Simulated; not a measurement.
# HfSb2: a trial structure relaxed, part 3 of 3

Aim: relax HfSb2 from this start, CaC2 type (I4/mmm, No. 139), and see where it ends.

DFT PBE, scalar-relativistic, plane waves, PAW. The steps go on from the part before.

**4. Relaxing cell and atoms**

Input file input.yaml:

```yaml
crystal:
  lattice:
    - [-1.9017313568, 1.9017313568, 4.7907750296]
    - [1.9017313568, -1.9017313568, 4.7907750296]
    - [1.9017313568, 1.9017313568, -4.7907750296]
  atoms:
    - { symbol: Hf, position: [0.0, 0.0, 0.0] }
    - { symbol: Sb, position: [0.658825283, 0.658825283, 0.0] }
    - { symbol: Sb, position: [0.341174717, 0.341174717, 0.0] }
basis:
  ecutwfc: 420
kpoints:
  mp_grid: { grid: [18, 18, 18] }
hamiltonian:
  xc: pbe
scf:
  occupations: { method: gaussian, width: 0.1 }
output:
  forces: true
  stress: true
  eigenvalues: true
relax:
  adjacent_minimum: "off"
  f_tol: 0.01
  max_steps: 80
  cell: { stress_tol: 0.05 }
```

The run is started by

```sh
$ dft run input.yaml --threads 1 --pin off --max-ram 2560MiB --backend cpu --events-out ev --progress --plain --runs-dir out
```

Standard output:

```text
Warning: RAYON_NUM_THREADS=1 ignored (pool sized by the plan → 1); use --threads N
basis.fft_grid_basis auto: the FFT boxes are laid along the combinations [[1, 0, 1], [0, 1, 1], [0, 0, 1]] of the cell's own vectors, 3.803, 3.803 and 5.494 Å long. The dense box has 27×27×40 points. Along the cell's own vectors, as sized, it would have 40×40×40, 2.19 times as many. Of the 16 symmetry operations that the crystal satisfies within crystal.symmetry.tolerance (time reversal apart; of a slab, those that keep its plane) the dense box along the cell's own vectors carries 16, and the one as laid loses 12 of those. basis.fft_grid_basis: typed keeps the cell's own vectors: state it where this run's energies or levels are differenced outside the engine with another run's, or held beside a run that keeps those vectors.
Engine: dft, aarch64-unknown-linux-gnu
Pseudopotentials: kind: paw
Pseudopotential: Hf, paw, valence charge 26, recommended cutoff 420 eV (normal), Hf.paw
Pseudopotential: Sb, paw, valence charge 15, recommended cutoff 420 eV (normal), Sb.paw
Functional definition: PBE
  parameter kappa = 0.804
  parameter beta = 0.06672455060314922
  exchange = pbe_x(kappa = kappa, mu = beta*pi^2/3)
  correlation = pbe_c(beta = beta)
Crystal: 3 atoms, lattice volume = 69.305 Å³
Basis set: ecut = 420 eV, 1325 PW (Γ), FFT grids on a1+a3, a2+a3, a3, exchange–correlation on 54×54×80 points (8 copies of the dense FFT grid, shifted against one another)
Bands: 34, of which v1, the nominal top of the filled ones, is band 28 counted from 1 (27 counted from 0)
Symmetry: 16 space group operations
Space group: I4/mmm (ITA 139), of the structure as read, at distance tolerance 4.1e-5 Å
k-points: 480 of 5832
Non-local potential: Hf, projectors of the file, l = 0: 3, l = 1: 2, l = 2: 2, l = 3: 3
Non-local potential: Sb, projectors of the file, l = 0: 2, l = 1: 2, l = 2: 2, l = 3: 2
PAW form: soft (Blöchl's): semilocal exchange-correlation on the pseudo side does not see the compensation charge
PAW one-centre angular grid: Hf, 590 points (default); XC on 64 Gauss nodes
PAW one-centre angular grid: Sb, 590 points (default); XC on 64 Gauss nodes
Initial density: superposition of atomic densities (neutral atoms: chi_scale 0, normalization atom), corrected by the library's trained network
Initial wavefunctions: pseudopotential atomic-orbital guess
Functional: x = pbe(κ = 0.804, μ = 0.2195149727645171), c = pbe(β = 0.06672455060314922)
SCF iter   1: F=—  HF=-28691.340733 eV  |F-HF|=—  |Δ(HF+E_count)|=         —  Δρ=2.60e-3  dr2=7.82e-3  ethr=1.77e-3  ⟨swp⟩=5.8  Hψ=62208  notcnv=0  defer=6
preconditioner: auto → Kerker (q_TF=auto, 2.633 Å⁻¹)  [metal: Δε(μ)=0.003 eV  Ē_g=21.536 eV  σ=0.100 eV  W_gap=0.02  n_scr=24 (ndim 8)  ℏωp=32.8 eV  f_vac=0.000  D(μ)=1.43/eV (n_scr^D=10)]
SCF iter   2: F=—  HF=-28691.340134 eV  |F-HF|=—  |Δ(HF+E_count)|=   5.98e-4  Δρ=1.66e-3  dr2=3.30e-3  ethr=1.40e-5  ⟨swp⟩=1.9  Hψ=21045  notcnv=0  defer=7
SCF iter   3: F=—  HF=-28691.339737 eV  |F-HF|=—  |Δ(HF+E_count)|=   3.97e-4  Δρ=2.15e-4  dr2=5.09e-5  ethr=5.88e-6  ⟨swp⟩=2.0  Hψ=18643  notcnv=0  defer=7
SCF iter   4: F=—  HF=-28691.339717 eV  |F-HF|=—  |Δ(HF+E_count)|=   2.00e-5  Δρ=1.49e-4  dr2=2.00e-5  ethr=9.09e-8  ⟨swp⟩=2.0  Hψ=29087  notcnv=0  defer=7
SCF iter   5: F=—  HF=-28691.339712 eV  |F-HF|=—  |Δ(HF+E_count)|=   5.49e-6  Δρ=5.69e-5  dr2=3.45e-6  ethr=3.56e-8  ⟨swp⟩=2.0  Hψ=29146  notcnv=0  defer=7
SCF iter   6: F=—  HF=-28691.339709 eV  |F-HF|=—  |Δ(HF+E_count)|=   2.42e-6  Δρ=2.38e-5  dr2=5.87e-7  ethr=6.17e-9  ⟨swp⟩=2.0  Hψ=22300  notcnv=0  defer=7
SCF iter   7: F=-28691.339709 eV  HF=-28691.339709 eV  |F-HF|=3.26e-8  |Δ(HF+E_count)|=   1.18e-8  Δρ=9.24e-6  dr2=8.00e-8  ethr=1.79e-10  ⟨swp⟩=8.7  Hψ=71114  notcnv=0
SCF 1 converged in 7 iterations: F = -28691.339709 eV  dr2 = 8.00e-8
relax step   1: F+E_penalty+E_count = -28691.33970917 eV  Δ(F+E_penalty+E_count) = +0.000e0 eV  max|allowed force component| = 1.776e-2 eV/Å  Δτ_max = 0.0000 Å  P = +0.050 GPa  Ω = 69.305 Å³  (7 SCF iters, dr2 threshold 1.00e-7 eV, accepted)
Crystal: 3 atoms, lattice volume = 69.409 Å³
Initial density: handed on by an earlier stage of this run
Initial wavefunctions: those handed on with the density
iter 1 solved again at ethr=3.19e-7 eV; its pass at ethr=3.10e-3 eV (dr2=1.79e-4 eV) is discarded
SCF iter   1: F=—  HF=-28691.339693 eV  |F-HF|=—  |Δ(HF+E_count)|=         —  Δρ=2.98e-4  dr2=1.84e-4  ethr=3.19e-7  ⟨swp⟩=2.0  Hψ=72714  notcnv=0
preconditioner: auto → Kerker (q_TF=auto, 2.632 Å⁻¹)  [metal: Δε(μ)=0.002 eV  Ē_g=21.542 eV  σ=0.100 eV  W_gap=0.01  n_scr=24 (ndim 8)  ℏωp=32.8 eV  f_vac=0.000  D(μ)=1.42/eV (n_scr^D=10)]
SCF iter   2: F=—  HF=-28691.339670 eV  |F-HF|=—  |Δ(HF+E_count)|=   2.33e-5  Δρ=1.71e-4  dr2=6.04e-5  ethr=3.19e-7  ⟨swp⟩=1.4  Hψ=16563  notcnv=0
SCF iter   3: F=—  HF=-28691.339647 eV  |F-HF|=—  |Δ(HF+E_count)|=   2.36e-5  Δρ=4.71e-5  dr2=4.33e-6  ethr=1.08e-7  ⟨swp⟩=2.0  Hψ=23001  notcnv=0
SCF iter   4: F=—  HF=-28691.339641 eV  |F-HF|=—  |Δ(HF+E_count)|=   5.37e-6  Δρ=2.68e-5  dr2=1.10e-6  ethr=7.74e-9  ⟨swp⟩=2.0  Hψ=29759  notcnv=0
SCF iter   5: F=—  HF=-28691.339641 eV  |F-HF|=—  |Δ(HF+E_count)|=   3.07e-7  Δρ=1.12e-5  dr2=1.04e-7  ethr=1.96e-9  ⟨swp⟩=2.0  Hψ=22765  notcnv=0
SCF iter   6: F=-28691.339641 eV  HF=-28691.339641 eV  |F-HF|=1.77e-9  |Δ(HF+E_count)|=   1.97e-8  Δρ=3.10e-6  dr2=7.59e-9  ethr=4.45e-11  ⟨swp⟩=5.0  Hψ=60784  notcnv=0
SCF 2 converged in 6 iterations: F = -28691.339641 eV  dr2 = 7.59e-9
relax step   2: F+E_penalty+E_count = -28691.33964089 eV  Δ(F+E_penalty+E_count) = +6.828e-5 eV  max|allowed force component| = 2.810e-2 eV/Å  Δτ_max = 0.0034 Å  P = -0.035 GPa  Ω = 69.409 Å³  energy of the carried Pulay correction = -2.770e-5 eV  (6 SCF iters, dr2 threshold 2.49e-8 eV, rejected (line search))
Crystal: 3 atoms, lattice volume = 69.362 Å³
iter 1 solved again at ethr=9.22e-8 eV; its pass at ethr=3.10e-3 eV (dr2=5.16e-5 eV) is discarded
SCF iter   1: F=—  HF=-28691.339765 eV  |F-HF|=—  |Δ(HF+E_count)|=         —  Δρ=1.68e-4  dr2=5.31e-5  ethr=9.22e-8  ⟨swp⟩=2.0  Hψ=72680  notcnv=0
preconditioner: auto → Kerker (q_TF=auto, 2.633 Å⁻¹)  [metal: Δε(μ)=0.005 eV  Ē_g=21.542 eV  σ=0.100 eV  W_gap=0.03  n_scr=24 (ndim 8)  ℏωp=32.8 eV  f_vac=0.000  D(μ)=1.43/eV (n_scr^D=10)]
SCF iter   2: F=—  HF=-28691.339752 eV  |F-HF|=—  |Δ(HF+E_count)|=   1.26e-5  Δρ=9.77e-5  dr2=1.80e-5  ethr=9.22e-8  ⟨swp⟩=1.2  Hψ=16465  notcnv=0
SCF iter   3: F=—  HF=-28691.339744 eV  |F-HF|=—  |Δ(HF+E_count)|=   8.54e-6  Δρ=2.42e-5  dr2=1.18e-6  ethr=3.21e-8  ⟨swp⟩=2.0  Hψ=22940  notcnv=0
SCF iter   4: F=—  HF=-28691.339744 eV  |F-HF|=—  |Δ(HF+E_count)|=   1.69e-7  Δρ=1.42e-5  dr2=2.85e-7  ethr=2.11e-9  ⟨swp⟩=2.0  Hψ=29756  notcnv=0
SCF iter   5: F=—  HF=-28691.339744 eV  |F-HF|=—  |Δ(HF+E_count)|=   8.97e-8  Δρ=6.47e-6  dr2=3.26e-8  ethr=5.08e-10  ⟨swp⟩=2.0  Hψ=23023  notcnv=0
SCF iter   6: F=—  HF=-28691.339744 eV  |F-HF|=—  |Δ(HF+E_count)|=   5.41e-9  Δρ=1.69e-6  dr2=2.25e-9  ethr=5.82e-11  ⟨swp⟩=2.0  Hψ=28996  notcnv=0
SCF iter   7: F=—  HF=-28691.339744 eV  |F-HF|=—  |Δ(HF+E_count)|=  1.89e-10  Δρ=3.71e-7  dr2=1.06e-10  ethr=4.03e-12  ⟨swp⟩=2.0  Hψ=29715  notcnv=0
SCF iter   8: F=—  HF=-28691.339744 eV  |F-HF|=—  |Δ(HF+E_count)|=  4.37e-11  Δρ=1.07e-7  dr2=7.62e-12  ethr=1.00e-12  ⟨swp⟩=6.0  Hψ=77093  notcnv=0
SCF iter   9: F=-28691.339744 eV  HF=-28691.339744 eV  |F-HF|=1.82e-11  |Δ(HF+E_count)|=  1.09e-11  Δρ=4.08e-8  dr2=1.22e-12  ethr=1.00e-12  ⟨swp⟩=5.4  Hψ=71445  notcnv=0
SCF 3 converged in 9 iterations: F = -28691.339744 eV  dr2 = 1.22e-12
relax step   3: F+E_penalty+E_count = -28691.33974394 eV  Δ(F+E_penalty+E_count) = -3.476e-5 eV  max|allowed force component| = 1.145e-3 eV/Å  Δτ_max = 0.0012 Å  P = -0.005 GPa  Ω = 69.362 Å³  energy of the carried Pulay correction = -1.505e-5 eV  (9 SCF iters, accepted)
Initial wavefunctions: pseudopotential atomic-orbital guess (no wavefunctions were taken with the density)
iter 1 solved again at ethr=4.90e-8 eV; its pass at ethr=3.10e-3 eV (dr2=2.74e-5 eV) is discarded
SCF iter   1: F=—  HF=-28691.339769 eV  |F-HF|=—  |Δ(HF+E_count)|=         —  Δρ=1.04e-6  dr2=1.62e-10  ethr=4.90e-8  ⟨swp⟩=4.0  Hψ=103793  notcnv=0
eigensolver tolerance schedule: the retry pair's looser diagonalisation over-reported the residual by 168934.56 of it (diagonalisation noise at an unbounded share of the residual, at the tolerance the schedule requests for it); recorded, not acted on — ethr = c·dr2/N_el stays at c = 1.0e-1
preconditioner: auto → Kerker (q_TF=auto, 2.633 Å⁻¹)  [metal: Δε(μ)=0.005 eV  Ē_g=21.543 eV  σ=0.100 eV  W_gap=0.03  n_scr=24 (ndim 8)  ℏωp=32.8 eV  f_vac=0.000  D(μ)=1.43/eV (n_scr^D=10)]
SCF iter   2: F=—  HF=-28691.339760 eV  |F-HF|=—  |Δ(HF+E_count)|=   8.91e-6  Δρ=6.30e-7  dr2=6.57e-11  ethr=1.00e-12  ⟨swp⟩=3.7  Hψ=43899  notcnv=0
SCF iter   3: F=-28691.339760 eV  HF=-28691.339760 eV  |F-HF|=2.91e-11  |Δ(HF+E_count)|=  5.09e-11  Δρ=3.74e-7  dr2=1.90e-11  ethr=1.00e-12  ⟨swp⟩=7.4  Hψ=85757  notcnv=0
SCF 4 converged in 3 iterations: F = -28691.339760 eV  dr2 = 1.90e-11
relax step   4: F+E_penalty+E_count = -28691.33975983 eV  Δ(F+E_penalty+E_count) = -1.589e-5 eV  max|allowed force component| = 1.147e-3 eV/Å  Δτ_max = 0.0000 Å  P = -0.005 GPa  Ω = 69.362 Å³  stress off target by 1.40e-2 GPa  SCF on the basis re-selected at this cell (its energy is not comparable with the rows above)  (3 SCF iters)
basis re-selected at this cell: Δ(F+E_penalty+E_count) = -1.589e-5 eV, ΔP = -0.000 GPa vs the last step (what re-selecting the basis moved, of the pressure what is left beyond the Pulay correction that the steps carried, after the strain that the cell walked since its last selection, with what the two solves' SCF thresholds leave and, on support functions, any second-order correction that the steps lacked; it is no measure of the basis error at this ecutwfc). This SCF's stress stands 1.40e-2 GPa from its target on what of the cell is left free (relax.cell.stress_tol is 5.00e-2 GPa) and its largest allowed force component is 1.15e-3 eV/Å (relax.f_tol is 1.00e-2 eV/Å): within both
SCF converged after 3 iterations
Free energy (F): -28691.339760 eV
Harris-Foulkes:  -28691.339760 eV  (|F-HF|=2.91e-11)
Internal energy: -28691.332602 eV  (E = F + TS)
E sigma→0 (E₀):  -28691.336181 eV
Entropy (-TS):   -0.007157 eV (-2.386 meV/atom)
Fermi energy:    15.917634 eV
--- Per-component energies (eV) ---
  E_band       = -246.442708
  E_kinetic    = 838.039035
  E_local      = -8379.721419  (includes V_loc(G=0)·N_el)
  E_nonlocal   = -519.064809
  E_hartree    = 3919.449705
  E_xc         = -577.548273
  E_vxc        = -459.942181  (∫ρ·V_xc dr)
  E_paw        = -16078.327766  (= ΣΔE_a)
  E_vpaw       = 435.347502  (= ΣTr[D̂ρ^β])
  E_aug_tail   = -0.000004  (compensation charges beyond the density's cutoff)
  E_ewald      = -7894.159071
  E_smearing   = -0.007157  (= −TS)
  E_closure    = -0.000000  (closes the sum)
  Σ components = -28691.339760   (vs F -28691.339760, Δ=0.00e0)
--- Forces (eV/Å), atoms counted from 1 ---
  atom   1  Hf     0.00000000     0.00000000    -0.00000000
  atom   2  Sb     0.00000000    -0.00000000    -0.00114715
  atom   3  Sb     0.00000000     0.00000000     0.00114715
  max |Σ_I F_I| component: 6.94e-18 eV/Å
--- Stress (GPa, compression-positive) ---
       -0.001023       0.000000       0.000000
        0.000000      -0.001023       0.000000
        0.000000       0.000000      -0.013958
  P = ⅓ Tr σ = -0.0053 GPa (-0.053 kbar)
--- Band table (eV; the first three rows and the last of 480) ---
  k-point 0: bands = ["-46.6755", "-15.3534", "-15.2935", "-15.2935", "-13.1949", "-13.1761", "-13.1650", "-13.1650", "-13.1624", "-13.1288", "-13.1288", "-13.1273", "-13.1182", "-13.0966", "3.0709", "3.3184", "3.3272", "3.3320", "3.3320", "3.3341", "3.3396", "3.3396", "8.9281", "10.3535", "13.7388", "13.7388", "14.8226", "16.3633", "17.0174", "17.0174", "17.7389", "18.8215", "19.5859", "20.1519"]
  k-point 1: bands = ["-46.6755", "-15.3528", "-15.2955", "-15.2953", "-13.1954", "-13.1759", "-13.1670", "-13.1648", "-13.1592", "-13.1307", "-13.1291", "-13.1266", "-13.1174", "-13.0963", "3.1361", "3.3188", "3.3274", "3.3319", "3.3319", "3.3339", "3.3397", "3.3407", "8.8811", "10.4162", "13.5695", "13.7397", "14.7226", "16.1752", "16.4344", "17.1780", "18.0455", "19.0640", "19.6974", "20.3545"]
  k-point 2: bands = ["-46.6752", "-15.3514", "-15.3013", "-15.3006", "-13.1971", "-13.1769", "-13.1693", "-13.1641", "-13.1535", "-13.1343", "-13.1296", "-13.1245", "-13.1154", "-13.0953", "3.3062", "3.3199", "3.3280", "3.3316", "3.3317", "3.3332", "3.3399", "3.3661", "8.7562", "10.5886", "13.1423", "13.7163", "14.4960", "15.0236", "16.6812", "17.5733", "18.1571", "19.2459", "19.7966", "20.5129"]
  k-point 479: bands = ["-46.6755", "-15.3506", "-15.2918", "-15.2918", "-13.2386", "-13.1910", "-13.1910", "-13.1722", "-13.1666", "-13.1141", "-13.1052", "-13.1052", "-13.1005", "-13.0928", "3.3212", "3.3274", "3.3315", "3.3315", "3.3341", "3.3395", "3.3395", "4.3712", "5.3856", "14.0774", "14.0774", "14.1262", "14.5920", "16.2036", "16.2036", "16.5894", "17.1446", "17.7628", "21.0772", "21.4609"]
--- Relaxed structure (3 steps of the walk, 2 accepted, 1 SCFs on fresh bases) ---
  F+E_penalty+E_count = -28691.33975983 eV   max|allowed force component| = 1.147e-3 eV/Å   (the final SCF, on the basis selected at the relaxed cell)
  cell:  # Å, volume = 69.3617 Å³
    - [-1.9027461609202687, 1.9027461609202687, 4.789587689083089]
    - [1.9027461609202687, -1.9027461609202687, 4.789587689083089]
    - [1.9027461609202687, 1.9027461609202687, -4.789587689083089]
  atoms:
    - { symbol: Hf, position: [-2.7362022722262095e-36, -2.980152836256016e-35, -3.253773063478637e-35] }
    - { symbol: Sb, position: [0.6586952255793642, 0.6586952255793642, 9.035180912070872e-36] }
    - { symbol: Sb, position: [0.34130477442063556, 0.34130477442063556, 1.9352245634294428e-35] }
```

Wall time 3.4 min (1 thread of Arm Neoverse V2, shared host); peak memory 1 GiB.

The steps of the relaxation:

```csv
step,energy from step 1 (eV/cell),largest force component (eV/Å),pressure (GPa),volume (Å³)
1,0.0000,0.0178,0.05,69.30
2,0.0001,0.0281,-0.03,69.41
3,0.0000,0.0011,-0.01,69.36
4,-0.0001,0.0011,-0.01,69.36
```

Step 1 is the start. Step 4 repeats the geometry before it on a plane-wave basis chosen anew for that cell, so its energy need not be comparable with the rows above. Step 2 was tried and not accepted.

Lengths and angles in the start's conventional setting:

|  | before | after | change |
| --- | --- | --- | --- |
| a (Å) | 3.803 | 3.805 | +0.1 % |
| b (Å) | 3.803 | 3.805 | +0.1 % |
| c (Å) | 9.582 | 9.579 | 0.0 % |
| volume (Å³/atom) | 23.10 | 23.12 | +0.1 % |
| shortest distance (Å) | 3.044 | 3.040 | -0.1 % |
| space group (0.01 Å) | I4/mmm | I4/mmm | same |

Forces and stress were held to the start's 16 operations: a distortion of lower symmetry was not tested.

**5. Changing settings: mp_grid.grid [6, 6, 6]**

Input file input.yaml:

```yaml
crystal:
  lattice:
    - [-1.9027461609, 1.9027461609, 4.7895876891]
    - [1.9027461609, -1.9027461609, 4.7895876891]
    - [1.9027461609, 1.9027461609, -4.7895876891]
  atoms:
    - { symbol: Hf, position: [0.0, 0.0, 0.0] }
    - { symbol: Sb, position: [0.6586952256, 0.6586952256, 0.0] }
    - { symbol: Sb, position: [0.3413047744, 0.3413047744, 0.0] }
basis:
  ecutwfc: 420
kpoints:
  mp_grid: { grid: [6, 6, 6] }
hamiltonian:
  xc: pbe
scf:
  occupations: { method: gaussian, width: 0.1 }
output:
  forces: true
  eigenvalues: true
  stress: true
```

The run is started by

```sh
$ dft run input.yaml --threads 1 --pin off --max-ram 2560MiB --backend cpu --events-out ev --progress --plain --runs-dir out
```

Standard output, shortened:

```text
Warning: RAYON_NUM_THREADS=1 ignored (pool sized by the plan → 1); use --threads N
[...]
[... 4 set-up lines as earlier in the session ...]
[...]
Crystal: 3 atoms, lattice volume = 69.362 Å³
[...]
Fermi energy:    15.987745 eV
[...]
--- Forces (eV/Å), atoms counted from 1 ---
  atom   1  Hf     0.00000000     0.00000000     0.00000000
  atom   2  Sb     0.00000000     0.00000000     0.02115136
  atom   3  Sb     0.00000000     0.00000000    -0.02115136
[...]
--- Stress (GPa, compression-positive) ---
       -0.147521       0.000000       0.000000
        0.000000      -0.147521       0.000000
        0.000000       0.000000       0.065835
  P = ⅓ Tr σ = -0.0764 GPa (-0.764 kbar)
--- Band table (eV; the first three rows and the last of 30) ---
[...]
```

Run time: 3.9 s. Hardware: 1 thread of Arm Neoverse V2, shared host; peak memory 0.36 GiB.

| run | ending | energy change | pressure (GPa) | gap (eV) | force (eV/Å) | cycles | time |
| --- | --- | --- | --- | --- | --- | --- | --- |
| step 4 | converged | 0 | 0.0 | 0.00 | 0.00 | - | 3.4 min |
| variant | converged | +1.1 meV/atom | -0.1 | 0.00 | 0.02 | 6 | 3.9 s |

Changing the k-point mesh moves the energy by +1.1 meV/atom, and the largest force goes from 0.00 to 0.02 eV/Å. The energy is not variational in the mesh, so the sign tells nothing.

**6. Results**

This closing draws on all 3 parts. Changes of volume or cell count from the first structure of part 1.

Formation energies count from the elements, computed with the same settings in runs not shown here.

| quantity | value |
| --- | --- |
| cell (conventional) | a = 3.805 Å, b = 3.805 Å, c = 9.579 Å, α = 90.00°, β = 90.00°, γ = 90.00° |
| space group | I4/mmm (No. 139) |
| volume | 23.12 Å³/atom |
| gap on the mesh | none (metal) |
| formation energy from the elements | -0.333 eV/atom |

What this shows: The space group stayed I4/mmm, and from the first guess the volume went from 24.84 to 23.12 Å³/atom. With -0.33 eV/atom it lies under the elements, which doesn't yet make it stable against other compounds of them. Spin-orbit coupling is left out for Hf, Sb. Where forces pass 15 eV/Å atoms stand far too close, the PAW spheres overlap strongly and those numbers are rough.
